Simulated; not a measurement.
# Zn3N4: what a guessed cell relaxes into, part 3 of 3

Where does this trial cell of Zn3N4 go when cell and atoms are let free?

DFT PBE, scalar-relativistic, plane waves, PAW. Earlier steps stand in the parts before.

### Step 4. Full relaxation

The end of the coarse run is made exact in the group found at a tolerance of 0.06 Å and reduced to its primitive cell.

File input.yaml:

```yaml
crystal:
  lattice:
    - [4.2069517991, 0.0, 0.0]
    - [0.0, 4.2069517991, 0.0]
    - [0.0, 0.0, 4.2069517991]
  atoms:
    - { symbol: Zn, position: [0.5, 0.5, 0.0] }
    - { symbol: Zn, position: [0.0, 0.5, 0.5] }
    - { symbol: Zn, position: [0.5, 0.0, 0.5] }
    - { symbol: "N", position: [0.5, 0.5, 0.5] }
    - { symbol: "N", position: [0.5, 0.0, 0.0] }
    - { symbol: "N", position: [0.0, 0.5, 0.0] }
    - { symbol: "N", position: [0.0, 0.0, 0.5] }
basis:
  ecutwfc: 420
kpoints:
  mp_grid: { grid: [10, 10, 10] }
hamiltonian:
  xc: pbe
scf:
  occupations: { method: gaussian, width: 0.1 }
output:
  forces: true
  stress: true
  eigenvalues: true
  write_density: true
  write_potential: true
  elf: true
  volumetric_format: npy
relax:
  adjacent_minimum: "off"
  f_tol: 0.01
  max_steps: 80
  cell: { stress_tol: 0.05 }
```

Command:

```bash
$ dft run input.yaml --threads 1 --pin off --max-ram 2048MiB --backend cpu --events-out ev --progress --plain --runs-dir out
```

Log:

```text
Warning: RAYON_NUM_THREADS=1 ignored (pool sized by the plan → 1); use --threads N
Engine: dft, x86_64-unknown-linux-gnu
Pseudopotentials: kind: paw
Pseudopotential: Zn, paw, valence charge 12, recommended cutoff 420 eV (normal), Zn.paw
Pseudopotential: N, paw, valence charge 5, recommended cutoff 420 eV (normal), N.paw
Functional definition: PBE
  parameter kappa = 0.804
  parameter beta = 0.06672455060314922
  exchange = pbe_x(kappa = kappa, mu = beta*pi^2/3)
  correlation = pbe_c(beta = beta)
Crystal: 7 atoms, lattice volume = 74.456 Å³
Basis set: ecut = 420 eV, 1419 PW (Γ), exchange–correlation on 60×60×60 points (8 copies of the dense FFT grid, shifted against one another)
Bands: 35, of which v1, the nominal top of the filled ones, is band 28 counted from 1 (27 counted from 0)
Symmetry: 48 space group operations
Space group: Pm-3m (ITA 221), of the structure as read, at distance tolerance 4.2e-5 Å
k-points: 56 of 1000
Non-local potential: Zn, projectors of the file, l = 0: 2, l = 1: 2, l = 2: 3, l = 3: 1
Non-local potential: N, projectors of the file, l = 0: 2, l = 1: 2, l = 2: 1
PAW form: soft (Blöchl's): semilocal exchange-correlation on the pseudo side does not see the compensation charge
PAW one-centre angular grid: Zn, 590 points (default); XC on 64 Gauss nodes
PAW one-centre angular grid: N, 110 points (default); XC on 64 Gauss nodes
Initial density: superposition of atomic densities (neutral atoms: chi_scale 0, normalization atom), corrected by the library's trained network
Initial wavefunctions: pseudopotential atomic-orbital guess
Functional: x = pbe(κ = 0.804, μ = 0.2195149727645171), c = pbe(β = 0.06672455060314922)
SCF iter   1: F=—  HF=-11483.394606 eV  |F-HF|=—  |Δ(HF+E_count)|=         —  Δρ=6.17e-3  dr2=1.55e-2  ethr=1.77e-3  ⟨swp⟩=6.1  Hψ=8014  notcnv=0
preconditioner: auto → LDOS  [metal: Δε(μ)=0.004 eV  Ē_g=10.846 eV  σ=0.100 eV  W_gap=0.02  n_scr=26 (ndim 8)  ℏωp=32.2 eV  f_vac=0.010  D(μ)=7.04/eV (n_scr^D=80)  β→1.0]
SCF iter   2: F=—  HF=-11483.395602 eV  |F-HF|=—  |Δ(HF+E_count)|=   9.97e-4  Δρ=2.47e-3  dr2=3.45e-3  ethr=2.77e-5  ⟨swp⟩=2.0  Hψ=3288  notcnv=0
SCF iter   3: F=—  HF=-11483.394946 eV  |F-HF|=—  |Δ(HF+E_count)|=   6.56e-4  Δρ=8.84e-4  dr2=5.59e-4  ethr=6.17e-6  ⟨swp⟩=2.1  Hψ=2751  notcnv=0
SCF iter   4: F=—  HF=-11483.394938 eV  |F-HF|=—  |Δ(HF+E_count)|=   8.78e-6  Δρ=3.46e-4  dr2=9.42e-5  ethr=9.98e-7  ⟨swp⟩=1.1  Hψ=1899  notcnv=0
SCF iter   5: F=—  HF=-11483.395110 eV  |F-HF|=—  |Δ(HF+E_count)|=   1.72e-4  Δρ=1.99e-4  dr2=2.14e-5  ethr=1.68e-7  ⟨swp⟩=2.8  Hψ=3421  notcnv=0
SCF iter   6: F=—  HF=-11483.395106 eV  |F-HF|=—  |Δ(HF+E_count)|=   4.37e-6  Δρ=4.06e-5  dr2=1.06e-6  ethr=3.82e-8  ⟨swp⟩=2.4  Hψ=3000  notcnv=0
SCF iter   7: F=—  HF=-11483.395106 eV  |F-HF|=—  |Δ(HF+E_count)|=   8.06e-8  Δρ=2.10e-5  dr2=1.66e-7  ethr=1.89e-9  ⟨swp⟩=2.5  Hψ=3206  notcnv=0
SCF iter   8: F=-11483.395105 eV  HF=-11483.395105 eV  |F-HF|=1.42e-10  |Δ(HF+E_count)|=   7.02e-8  Δρ=2.35e-6  dr2=2.12e-9  ethr=1.79e-10  ⟨swp⟩=11.3  Hψ=13637  notcnv=0
SCF 1 converged in 8 iterations: F = -11483.395105 eV  dr2 = 2.12e-9
relax step   1: F+E_penalty+E_count = -11483.39510546 eV  Δ(F+E_penalty+E_count) = +0.000e0 eV  max|allowed force component| = 2.510e-29 eV/Å  Δτ_max = 0.0000 Å  P = -0.193 GPa  Ω = 74.456 Å³  (8 SCF iters, dr2 threshold 1.00e-7 eV, accepted)
Crystal: 7 atoms, lattice volume = 74.405 Å³
Initial density: handed on by an earlier stage of this run
Initial wavefunctions: those handed on with the density
iter 1 solved again at ethr=1.56e-8 eV; its pass at ethr=3.10e-3 eV (dr2=8.72e-6 eV) is discarded
SCF iter   1: F=—  HF=-11483.395198 eV  |F-HF|=—  |Δ(HF+E_count)|=         —  Δρ=1.11e-4  dr2=8.71e-6  ethr=1.56e-8  ⟨swp⟩=2.0  Hψ=8419  notcnv=0
preconditioner: auto → LDOS  [metal: Δε(μ)=0.003 eV  Ē_g=10.851 eV  σ=0.100 eV  W_gap=0.02  n_scr=26 (ndim 8)  ℏωp=32.2 eV  f_vac=0.012  D(μ)=6.95/eV (n_scr^D=80)  β→1.0]
SCF iter   2: F=—  HF=-11483.395371 eV  |F-HF|=—  |Δ(HF+E_count)|=   1.73e-4  Δρ=5.22e-5  dr2=1.62e-6  ethr=1.56e-8  ⟨swp⟩=2.1  Hψ=2667  notcnv=0
SCF iter   3: F=—  HF=-11483.395371 eV  |F-HF|=—  |Δ(HF+E_count)|=   2.00e-7  Δρ=1.85e-5  dr2=1.53e-7  ethr=2.90e-9  ⟨swp⟩=2.6  Hψ=3363  notcnv=0
SCF iter   4: F=-11483.395371 eV  HF=-11483.395371 eV  |F-HF|=8.45e-8  |Δ(HF+E_count)|=   1.24e-8  Δρ=1.14e-5  dr2=6.61e-8  ethr=1.67e-10  ⟨swp⟩=8.0  Hψ=12711  notcnv=0
SCF 2 converged in 4 iterations: F = -11483.395371 eV  dr2 = 6.61e-8
relax step   2: F+E_penalty+E_count = -11483.39537063 eV  Δ(F+E_penalty+E_count) = -2.652e-4 eV  max|allowed force component| = 1.016e-29 eV/Å  Δτ_max = 0.0000 Å  P = -0.093 GPa  Ω = 74.405 Å³  energy of the carried Pulay correction = +2.197e-4 eV  (4 SCF iters, dr2 threshold 9.34e-8 eV, accepted)
Crystal: 7 atoms, lattice volume = 74.358 Å³
iter 1 solved again at ethr=1.38e-8 eV; its pass at ethr=3.10e-3 eV (dr2=7.71e-6 eV) is discarded
SCF iter   1: F=—  HF=-11483.395412 eV  |F-HF|=—  |Δ(HF+E_count)|=         —  Δρ=1.07e-4  dr2=7.80e-6  ethr=1.38e-8  ⟨swp⟩=2.0  Hψ=8474  notcnv=0
preconditioner: auto → LDOS  [metal: Δε(μ)=0.003 eV  Ē_g=10.856 eV  σ=0.100 eV  W_gap=0.02  n_scr=26 (ndim 8)  ℏωp=32.2 eV  f_vac=0.012  D(μ)=6.95/eV (n_scr^D=80)  β→1.0]
SCF iter   2: F=—  HF=-11483.395586 eV  |F-HF|=—  |Δ(HF+E_count)|=   1.74e-4  Δρ=4.31e-5  dr2=1.21e-6  ethr=1.38e-8  ⟨swp⟩=2.4  Hψ=3041  notcnv=0
SCF iter   3: F=—  HF=-11483.395586 eV  |F-HF|=—  |Δ(HF+E_count)|=   5.65e-8  Δρ=2.64e-5  dr2=3.72e-7  ethr=2.17e-9  ⟨swp⟩=2.5  Hψ=3314  notcnv=0
SCF iter   4: F=—  HF=-11483.395586 eV  |F-HF|=—  |Δ(HF+E_count)|=   9.26e-8  Δρ=9.75e-6  dr2=3.35e-8  ethr=6.65e-10  ⟨swp⟩=2.0  Hψ=3118  notcnv=0
SCF iter   5: F=-11483.395586 eV  HF=-11483.395586 eV  |F-HF|=6.33e-9  |Δ(HF+E_count)|=   9.39e-9  Δρ=3.20e-6  dr2=7.26e-9  ethr=3.83e-11  ⟨swp⟩=7.6  Hψ=11838  notcnv=0
SCF 3 converged in 5 iterations: F = -11483.395586 eV  dr2 = 7.26e-9
relax step   3: F+E_penalty+E_count = -11483.39558606 eV  Δ(F+E_penalty+E_count) = -2.154e-4 eV  max|allowed force component| = 1.049e-29 eV/Å  Δτ_max = 0.0000 Å  P = +0.002 GPa  Ω = 74.358 Å³  energy of the carried Pulay correction = +4.218e-4 eV  (5 SCF iters, dr2 threshold 2.15e-8 eV, accepted)
Initial wavefunctions: pseudopotential atomic-orbital guess (no wavefunctions were taken with the density)
iter 1 solved again at ethr=1.68e-7 eV; its pass at ethr=3.10e-3 eV (dr2=9.40e-5 eV) is discarded
SCF iter   1: F=—  HF=-11483.394905 eV  |F-HF|=—  |Δ(HF+E_count)|=         —  Δρ=1.06e-5  dr2=2.67e-8  ethr=1.68e-7  ⟨swp⟩=3.2  Hψ=13270  notcnv=0
eigensolver tolerance schedule: the retry pair's looser diagonalisation over-reported the residual by 3514.32 of it (diagonalisation noise at 0.23 of the residual, at the tolerance the schedule requests for it); recorded, not acted on — ethr = c·dr2/N_el stays at c = 1.0e-1
preconditioner: auto → LDOS  [metal: Δε(μ)=0.003 eV  Ē_g=10.857 eV  σ=0.100 eV  W_gap=0.02  n_scr=26 (ndim 8)  ℏωp=32.2 eV  f_vac=0.012  D(μ)=6.94/eV (n_scr^D=80)  β→1.0]
SCF iter   2: F=—  HF=-11483.395081 eV  |F-HF|=—  |Δ(HF+E_count)|=   1.76e-4  Δρ=8.60e-6  dr2=5.31e-8  ethr=4.77e-11  ⟨swp⟩=3.0  Hψ=4760  notcnv=0
SCF iter   3: F=—  HF=-11483.395081 eV  |F-HF|=—  |Δ(HF+E_count)|=   7.39e-9  Δρ=4.04e-6  dr2=1.22e-8  ethr=4.77e-11  ⟨swp⟩=1.9  Hψ=3016  notcnv=0
SCF iter   4: F=—  HF=-11483.395081 eV  |F-HF|=—  |Δ(HF+E_count)|=   1.05e-9  Δρ=2.54e-6  dr2=2.84e-9  ethr=2.18e-11  ⟨swp⟩=2.4  Hψ=2937  notcnv=0
SCF iter   5: F=—  HF=-11483.395081 eV  |F-HF|=—  |Δ(HF+E_count)|=  9.13e-10  Δρ=4.86e-7  dr2=7.68e-11  ethr=5.08e-12  ⟨swp⟩=2.0  Hψ=3000  notcnv=0
SCF iter   6: F=-11483.395081 eV  HF=-11483.395081 eV  |F-HF|=1.27e-11  |Δ(HF+E_count)|=  4.55e-11  Δρ=1.35e-7  dr2=9.53e-12  ethr=1.00e-12  ⟨swp⟩=6.8  Hψ=10040  notcnv=0
SCF 4 converged in 6 iterations: F = -11483.395081 eV  dr2 = 9.53e-12
relax step   4: F+E_penalty+E_count = -11483.39508102 eV  Δ(F+E_penalty+E_count) = +5.050e-4 eV  max|allowed force component| = 9.861e-30 eV/Å  Δτ_max = 0.0000 Å  P = -0.005 GPa  Ω = 74.358 Å³  stress off target by 4.80e-3 GPa  SCF on the basis re-selected at this cell (its energy is not comparable with the rows above)  (6 SCF iters)
basis re-selected at this cell: Δ(F+E_penalty+E_count) = +5.050e-4 eV, ΔP = -0.006 GPa vs the last step (what re-selecting the basis moved, of the pressure what is left beyond the Pulay correction that the steps carried, after the strain that the cell walked since its last selection, with what the two solves' SCF thresholds leave and, on support functions, any second-order correction that the steps lacked; it is no measure of the basis error at this ecutwfc). This SCF's stress stands 4.80e-3 GPa from its target on what of the cell is left free (relax.cell.stress_tol is 5.00e-2 GPa) and its largest allowed force component is 9.86e-30 eV/Å (relax.f_tol is 1.00e-2 eV/Å): within both
SCF converged after 6 iterations
Free energy (F): -11483.395081 eV
Harris-Foulkes:  -11483.395081 eV  (|F-HF|=1.27e-11)
Internal energy: -11483.360365 eV  (E = F + TS)
E sigma→0 (E₀):  -11483.377723 eV
Entropy (-TS):   -0.034716 eV (-4.959 meV/atom)
Fermi energy:    8.519405 eV
--- Per-component energies (eV) ---
  E_band       = 140.718795
  E_kinetic    = 891.391635
  E_local      = -5636.393199  (includes V_loc(G=0)·N_el)
  E_nonlocal   = 2023.700172
  E_hartree    = 2283.053575
  E_xc         = -646.059664
  E_vxc        = -453.941940  (∫ρ·V_xc dr)
  E_paw        = -5982.006253  (= ΣΔE_a)
  E_vpaw       = -1250.144206  (= ΣTr[D̂ρ^β])
  E_aug_tail   = -0.000989  (compensation charges beyond the density's cutoff)
  E_ewald      = -4417.045644
  E_smearing   = -0.034716  (= −TS)
  E_closure    = 0.000000  (closes the sum)
  Σ components = -11483.395081   (vs F -11483.395081, Δ=0.00e0)
--- Forces (eV/Å), atoms counted from 1 ---
  atom   1  Zn     0.00000000    -0.00000000    -0.00000000
  atom   2  Zn     0.00000000    -0.00000000    -0.00000000
  atom   3  Zn     0.00000000     0.00000000    -0.00000000
  atom   4  N     -0.00000000    -0.00000000    -0.00000000
  atom   5  N     -0.00000000     0.00000000    -0.00000000
  atom   6  N     -0.00000000     0.00000000    -0.00000000
  atom   7  N      0.00000000     0.00000000     0.00000000
  max |Σ_I F_I| component: 1.93e-29 eV/Å
--- Stress (GPa, compression-positive) ---
       -0.004803       0.000000      -0.000000
        0.000000      -0.004803       0.000000
       -0.000000       0.000000      -0.004803
  P = ⅓ Tr σ = -0.0048 GPa (-0.048 kbar)
--- Band table (eV; the first three rows and the last of 56) ---
  k-point 0: bands = ["-7.2543", "-4.8765", "-4.5724", "-4.5724", "2.1139", "2.1139", "2.1139", "2.6233", "2.6233", "2.6377", "2.6377", "2.6377", "2.7502", "2.9450", "2.9450", "2.9450", "3.3036", "3.3036", "3.3036", "3.5069", "3.5069", "3.9629", "6.4100", "6.4100", "6.4100", "7.1698", "7.1698", "7.1698", "8.8658", "8.8658", "8.8658", "13.0063", "13.0116", "13.0116", "18.7729"]
  k-point 1: bands = ["-7.2000", "-4.8862", "-4.6085", "-4.5471", "2.1125", "2.1125", "2.1183", "2.5556", "2.6122", "2.6122", "2.6164", "2.6336", "2.7006", "2.7442", "2.8185", "2.8185", "2.9450", "3.4440", "3.4913", "3.4913", "3.7215", "4.3567", "6.3926", "6.3926", "6.4116", "7.1426", "7.1649", "7.1649", "8.7329", "8.8402", "8.8402", "13.1986", "13.2662", "13.2689", "18.9017"]
  k-point 2: bands = ["-7.0417", "-4.9661", "-4.6667", "-4.4789", "2.1105", "2.1105", "2.1301", "2.1852", "2.3702", "2.4899", "2.5137", "2.5137", "2.6225", "2.6459", "2.6912", "2.6912", "2.9451", "3.3260", "3.7232", "3.8232", "3.8232", "5.0641", "6.3063", "6.3063", "6.4148", "7.0783", "7.1831", "7.1831", "8.4089", "8.7680", "8.7680", "13.7373", "13.9484", "13.9611", "19.2458"]
  k-point 55: bands = ["-5.2353", "-4.6520", "-4.6520", "-4.6520", "0.6905", "0.6905", "0.6905", "1.6141", "1.6141", "1.6141", "1.6474", "1.8121", "1.8121", "1.8121", "2.6590", "2.6590", "2.8221", "2.8221", "2.8221", "3.8343", "3.8343", "3.8343", "6.1228", "9.2499", "9.2499", "9.5046", "9.5046", "9.5046", "9.5398", "9.5398", "9.5398", "15.4806", "16.2828", "16.2828", "16.2828"]
--- Relaxed structure (3 steps of the walk, 3 accepted, 1 SCFs on fresh bases) ---
  F+E_penalty+E_count = -11483.39508102 eV   max|allowed force component| = 9.861e-30 eV/Å   (the final SCF, on the basis selected at the relaxed cell)
  cell:  # Å, volume = 74.3581 Å³
    - [4.20509828423059, 3.209883240645393e-35, 3.209883240645393e-35]
    - [6.419766481290786e-35, 4.20509828423059, 0.0]
    - [-3.209883240645393e-35, 0.0, 4.20509828423059]
  atoms:
    - { symbol: Zn, position: [0.5, 0.5, -4.790007749389554e-39] }
    - { symbol: Zn, position: [-2.0490588741581353e-38, 0.5, 0.5] }
    - { symbol: Zn, position: [0.5, -1.1243212623544608e-38, 0.5] }
    - { symbol: N, position: [0.5, 0.5, 0.5] }
    - { symbol: N, position: [0.5, 2.727643310874959e-39, 7.983346257662394e-40] }
    - { symbol: N, position: [-2.794171184918095e-38, 0.5, -1.0644461665310678e-39] }
    - { symbol: N, position: [-2.2353369474026493e-38, 3.1933385059130135e-39, 0.5] }
```

It took 18 s on 1 thread of Intel Xeon 6975P-C (Granite Rapids), shared host; peak memory 0.45 GiB.

The steps of the relaxation:

```csv
step,E - E(step 1) (eV/cell),largest force component (eV/Å),pressure (GPa),volume (Å³)
1,0.0000,0.0000,-0.19,74.46
2,-0.0003,0.0000,-0.09,74.41
3,-0.0005,0.0000,0.00,74.36
4,0.0000,0.0000,0.00,74.36
```

Step 1 is the start. Step 4 repeats the geometry before it on a plane-wave basis chosen anew for that cell, so its energy need not be comparable with the rows above.

|  | before | after | change |
| --- | --- | --- | --- |
| a (Å) | 4.207 | 4.205 | 0.0 % |
| b (Å) | 4.207 | 4.205 | 0.0 % |
| c (Å) | 4.207 | 4.205 | 0.0 % |
| volume (Å³/atom) | 10.64 | 10.62 | -0.1 % |
| shortest distance (Å) | 2.103 | 2.103 | 0.0 % |
| space group (0.01 Å) | Pm-3m | Pm-3m | same |

Forces and stress were held to the start's 48 operations: a distortion of lower symmetry was not tested.

Density in a lattice plane of the grid's cell (edges 4.21 and 4.21 Å, at 0.500 of the third edge), which holds Zn and N.

Ten even steps from ' ' (0.18 e/Å³) to '@' (45.88 e/Å³):
```
                    ..==**==..                  
                      ......                    
                                                
                                                
                                                
                                                
                                                
....                                          ..
**==..                                      ..==
@@**::                                      ::**
**==..                                      ..==
....                                          ..
                                                
                                                
                                                
                                                
                                                
                      ......                    
                    ..==**==..                  
                    ::**@@**::                  
```
Columns run along the first of these edges and rows up along the second, over one cell in 24 and 20 even steps from the bottom left corner. Atoms in the plane (fractional): Zn at (0.50, 1.00), Zn at (1.00, 0.50), N at (0.50, 0.50), N at (1.00, 1.00).

ELF in the same plane.

Ten even steps from ' ' (0.00) to '@' (0.83):
```
--++%%@@@@##--::..              ..::--##@@@@%%++
%%@@@@@@%%**--::....          ....::--**%%@@@@@@
@@@@@@%%##==::......................::==##%%@@@@
%%####**==::........::::::::::........::==**####
==------::......::::----------::::......::------
::::::........::==**##########**==::........::::
............::==**%%@@@@@@@@@@%%**==::..........
      ....::--**%%@@@@%%%%%%@@@@%%**--::....    
        ..::--**@@@@##==::==##@@@@**--::..      
        ..::--##@@@@**::  ::**@@@@##--::..      
        ..::--**@@@@##==::==##@@@@**--::..      
      ....::--**%%@@@@%%%%%%@@@@%%**--::....    
............::==**%%@@@@@@@@@@%%**==::..........
::::::........::==**##########**==::........::::
==------::......::::----------::::......::------
%%####**==::........::::::::::........::==**####
@@@@@@%%##==::......................::==##%%@@@@
%%@@@@@@%%**--::....          ....::--**%%@@@@@@
--++%%@@@@##--::..              ..::--##@@@@%%++
  ::##@@@@##==::..              ..::==##@@@@##::
```
Columns run along the first of these edges and rows up along the second, over one cell in 24 and 20 even steps from the bottom left corner. Atoms in the plane (fractional): Zn at (0.50, 1.00), Zn at (1.00, 0.50), N at (0.50, 0.50), N at (1.00, 1.00).

Both are smooth fields of the valence electrons: close to the nuclei they are not physical.

Outside the cores ELF peaks at 0.84 in the shell around N, 0.6 Å from N.

### Step 5. Summary of results

The summary covers parts 1 to 3. Changes of volume or cell count from the first structure of part 1.

| quantity | value |
| --- | --- |
| symmetry at the end (tolerance 0.05 Å) | space group Pm-3m (No. 221) |
| conventional cell | a = 4.205 Å, b = 4.205 Å, c = 4.205 Å, α = 90.00°, β = 90.00°, γ = 90.00° |
| volume | 10.62 Å³/atom |
| energy over the elements (uncorrected; H, N, O, F and Cl as molecules) | +1.40 eV/atom |
| gap on the mesh | none (metal) |

**Reading.** The space group Pm-3m (No. 221) is kept, and the volume per atom grows by 7.9 % from the first guess. With a positive formation energy it can't be a ground state. No finished test with a distortion of lower symmetry is shown, so the end may be a saddle point. The final runs have no spin polarisation, so no magnetic state was tried and one may lie lower.
